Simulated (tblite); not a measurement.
**CH3BrSi (SMILES C[Si]Br): GFN2-xTB**

What is the energy difference between two shapes of CH3BrSi at GFN2-xTB? The job is set up through a Python script.

Program for the calculation: tblite 0.8.0.

17 further runs of the same task are left out: 17 set aside as unsound or not needed.

**1. Starting point**

CH3BrSi has 6 atoms, charge 0, and is taken as a singlet. As SMILES, `C[Si]Br`. Geometry: optimised at GFN2-xTB.

Bond lengths: C1–Si2 1.914 Å, Si2–Br3 2.304 Å, C1–H4 1.091 Å, C1–H5 1.089 Å, C1–H6 1.091 Å. Angles: C1–Si2–Br3 97.7°, Si2–C1–H4 111.2°, Si2–C1–H5 111.6°, Si2–C1–H6 111.3°, H4–C1–H5 107.6°, H4–C1–H6 107.3°, H5–C1–H6 107.7°.

**2. Vibrational wavenumbers at GFN2-xTB**

Contents of molecule.xyz:

```xyz
6
start geometry
C     -0.432478     0.381623    -0.208624
Si     0.006494    -0.773755     1.252586
Br     2.028111    -1.533331     0.449180
H      0.316587     1.165149    -0.330958
H     -1.395748     0.866455    -0.060061
H     -0.480865    -0.170242    -1.148324
```

Contents of script.py:

```python
"""GFN2-xTB harmonic vibrations"""
import json
import numpy as np
from tblite.interface import Calculator
from tblite.interface import symbols_to_numbers
from ase.data import atomic_masses

symbols = list(map(str, np.loadtxt("molecule.xyz", skiprows=2, usecols=0, dtype=str, ndmin=1)))
numbers = np.array(symbols_to_numbers(symbols))
positions = np.loadtxt("molecule.xyz", skiprows=2, usecols=(1, 2, 3), ndmin=2) / 0.52917721

calculator = Calculator("GFN2-xTB", numbers, positions, charge=0, uhf=0)
calculator.set("verbosity", 0)
calculator.set("accuracy", 0.01)
result = calculator.singlepoint()
h = 0.005  # bohr
n = positions.size
H, D = np.zeros((n, n)), np.zeros((n, 3))
for a in range(n):
    g, d = [], []
    for sign in (1, -1):
        x = positions.ravel().copy()
        x[a] += sign * h
        calculator.update(x.reshape(-1, 3))
        y = calculator.singlepoint()
        g.append(y.get('gradient').ravel())
        d.append(y.get('dipole'))
    H[a], D[a] = (g[0] - g[1]) / (2 * h), (d[0] - d[1]) / (2 * h)
mass = np.repeat(atomic_masses[numbers], 3)
H = (H + H.T) / 2 / np.sqrt(np.outer(mass, mass))
# project out translations and rotations
com = positions - atomic_masses[numbers] @ positions / atomic_masses[numbers].sum()
T = [np.tile(v, len(numbers)) for v in np.eye(3)] + [np.cross(com, v).ravel() for v in np.eye(3)]
U, sv, _ = np.linalg.svd((np.array(T) * np.sqrt(mass)).T)
Q = U[:, (sv > 1e-3 * sv.max()).sum():]
w, V = np.linalg.eigh(Q.T @ H @ Q)
freq = np.sign(w) * np.sqrt(np.abs(w)) * 5140.487
inten = (((Q @ V).T / np.sqrt(mass)) @ D) ** 2
inten = inten.sum(axis=1) * 974.88
print(f"E = {result.get('energy'):.8f} Eh, max gradient {np.abs(result.get('gradient')).max():.2e} Eh/bohr")
print("mode   frequency/cm^-1   IR/(km/mol)")
for i, (v, s) in enumerate(zip(freq, inten), 1):
    print(f"{i:4d} {v:14.2f} {s:14.3f}")
zpe = freq[freq > 0].sum() / 2 / 219474.63
print(f"imaginary modes: {(freq < -10).sum()}, zero-point energy {zpe:.6f} Eh = {zpe * 627.5095:.4f} kcal/mol")
out = {k: np.asarray(result.get(k)).tolist() for k in ("energy", "gradient", "charges", "dipole", "orbital-energies", "orbital-occupations")}
out.update(symbols=symbols, positions=(positions * 0.529177210903).tolist(), frequencies=freq.tolist(), intensities=inten.tolist(), zpe=zpe)
json.dump(out, open("results.json", "w"))
```

Launch:

```
$ python script.py
```

What it wrote:

```text
E = -9.47358911 Eh, max gradient 2.74e-05 Eh/bohr
mode   frequency/cm^-1   IR/(km/mol)
   1         109.52          0.334
   2         184.36          8.053
   3         321.86         23.000
   4         701.77         85.935
   5         713.98          1.839
   6         820.22         67.622
   7        1362.65          7.633
   8        1465.64          0.756
   9        1478.46          4.510
  10        2986.42          4.145
  11        2989.40         37.378
  12        3016.87         12.185
imaginary modes: 0, zero-point energy 0.036795 Eh = 23.0892 kcal/mol
```

It took 0.31 s on 1 thread of Intel Xeon at 2.70GHz, shared host.

**3. The distorted shape: energy and forces at GFN2-xTB**

Contents of script.py:

```python
"""GFN2-xTB energy and gradient"""
import json
import numpy as np
from tblite.interface import Calculator
from tblite.interface import symbols_to_numbers

geometry = """
C      0.341097    -0.004809    -0.337516
Si     0.787297    -1.144409     1.100284
Br     2.772997    -1.898909     0.315884
H      1.106697     0.770291    -0.456516
H     -1.402000     0.859000    -0.043400
H      0.309497    -0.564809    -1.278516
"""
lines = [l.split() for l in geometry.strip().splitlines()]
symbols = [l[0] for l in lines]
numbers = np.array(symbols_to_numbers(symbols))
positions = np.array([l[1:4] for l in lines], float) / 0.529177210903

tb = Calculator("GFN2-xTB", numbers, positions, charge=0, uhf=0)
tb.set("accuracy", 0.1)
tb.add("spin-polarization", 1.0)
res = tb.singlepoint()

print(f"Energy: {res.get('energy') * 27.211386:.8f} eV")
eps = np.atleast_2d(res.get("orbital-energies")) * 27.211386
occ = np.atleast_2d(res.get("orbital-occupations"))
filled = occ.sum(axis=0) if eps.shape[0] == 1 else occ[0]
homo = np.nonzero(filled > 0.5)[0].max()
print("  MO   occupation   energy/eV")
for i in range(max(0, homo - 4), min(eps.shape[1], homo + 5)):
    print(f"{i + 1:4d} {filled[i]:10.4f} {eps[0, i]:12.4f}")
mu = res.get("dipole") * 2.541746
print(f"dipole: {np.linalg.norm(mu):.4f} D, components " + " ".join(f"{c:.4f}" for c in mu))
q = res.get("charges")
g = res.get("gradient")
print("atom     charge      dE/dx        dE/dy        dE/dz   (Eh/bohr)")
for i, s in enumerate(symbols):
    print(f"{s:<2}{i + 1:<3} {q[i]:9.4f} {g[i, 0]:12.7f} {g[i, 1]:12.7f} {g[i, 2]:12.7f}")
print(f"gradient norm {np.linalg.norm(g):.6f} Eh/bohr")
out = {k: np.asarray(res.get(k)).tolist() for k in ("energy", "gradient", "charges", "dipole", "orbital-energies", "orbital-occupations")}
out.update(symbols=symbols, positions=(positions * 0.529177210903).tolist())
json.dump(out, open("results.json", "w"))
```

Launch:

```
$ python script.py
```

What it wrote:

```text
------------------------------------------------------------
  cycle        total energy    energy error   density error
------------------------------------------------------------
      1     -9.190081567547  -9.2404971E+00   2.1269626E-01
      2     -9.324176374458  -1.3409481E-01   2.3309160E-01
      3     -9.354010653057  -2.9834279E-02   1.6541182E-01
      4     -9.289387706816   6.4622946E-02   1.2022828E-01
      5     -9.355860895790  -6.6473189E-02   3.2333832E-02
      6     -9.356586609121  -7.2571333E-04   1.4866902E-02
      7     -9.357486683327  -9.0007421E-04   6.3764596E-03
      8     -9.357542465287  -5.5781960E-05   5.7880129E-03
      9     -9.357593159942  -5.0694655E-05   3.7580625E-03
     10     -9.357619725386  -2.6565444E-05   1.0295849E-03
     11     -9.357621441389  -1.7160029E-06   4.9470757E-04
     12     -9.357621582897  -1.4150748E-07   1.3524301E-04
     13     -9.357621581975   9.2182795E-10   7.9300756E-05
     14     -9.357621590216  -8.2413774E-09   2.6956513E-05
     15     -9.357621592128  -1.9119604E-09   1.8667911E-05
     16     -9.357621592619  -4.9134563E-10   4.9856140E-06
     17     -9.357621592658  -3.8147263E-11   1.9534290E-06
------------------------------------------------------------

 total:                                   0.010 sec
Energy: -254.63385320 eV
  MO   occupation   energy/eV
   5     1.0000     -12.0828
   6     1.0000     -11.4921
   7     1.0000     -11.2254
   8     1.0000     -11.0489
   9     1.0000      -9.9413
  10     0.0000      -8.1867
  11     0.0000      -7.4482
  12     0.0000      -5.5767
  13     0.0000      -4.1210
dipole: 3.1488 D, components -2.7402 1.5169 0.3246
atom     charge      dE/dx        dE/dy        dE/dz   (Eh/bohr)
C 1     -0.1319    0.0258117   -0.0142753   -0.0026457
Si2      0.4182    0.0149887   -0.0023478   -0.0109856
Br3     -0.2989   -0.0066411    0.0011468    0.0048962
H 4      0.0535    0.0128003   -0.0061539   -0.0009572
H 5     -0.0954   -0.0592154    0.0285955    0.0112339
H 6      0.0545    0.0122559   -0.0069653   -0.0015414
gradient norm 0.078431 Eh/bohr
```

Run time: 0.22 s. Hardware: 1 thread of Intel Xeon at 2.70GHz, shared host.

**4. Results**

Level: GFN2-xTB.

| quantity | value |
| --- | --- |
| first shape: total energy | -9.47359 Eh |
| first shape: dipole moment | 4.60 D |
| first shape: HOMO energy | -9.80 eV |
| first shape: LUMO energy | -7.39 eV |
| first shape: HOMO–LUMO gap | 2.41 eV |
| first shape: largest force on an atom | 0.002 eV/Å |
| first shape: lowest harmonic wavenumber | 110 cm⁻¹ |
| first shape: highest harmonic wavenumber | 3017 cm⁻¹ |
| first shape: zero-point energy | 96.6 kJ/mol |
| distorted shape: total energy | -9.35762 Eh |
| distorted shape: dipole moment | 3.15 D |
| distorted shape: HOMO energy | -9.94 eV |
| distorted shape: LUMO energy | -8.19 eV |
| distorted shape: HOMO–LUMO gap | 1.75 eV |
| distorted shape: largest force on an atom | 3.430 eV/Å |
| energy change with the atoms displaced | 3.156 eV |

In words: With the atoms displaced the energy rises by 3.16 eV (73 kcal/mol). All 12 modes (first shape) are real, so the shape is a minimum at this level. Mulliken charges (first shape) run from -0.33 on Br3 to +0.43 on Si2.
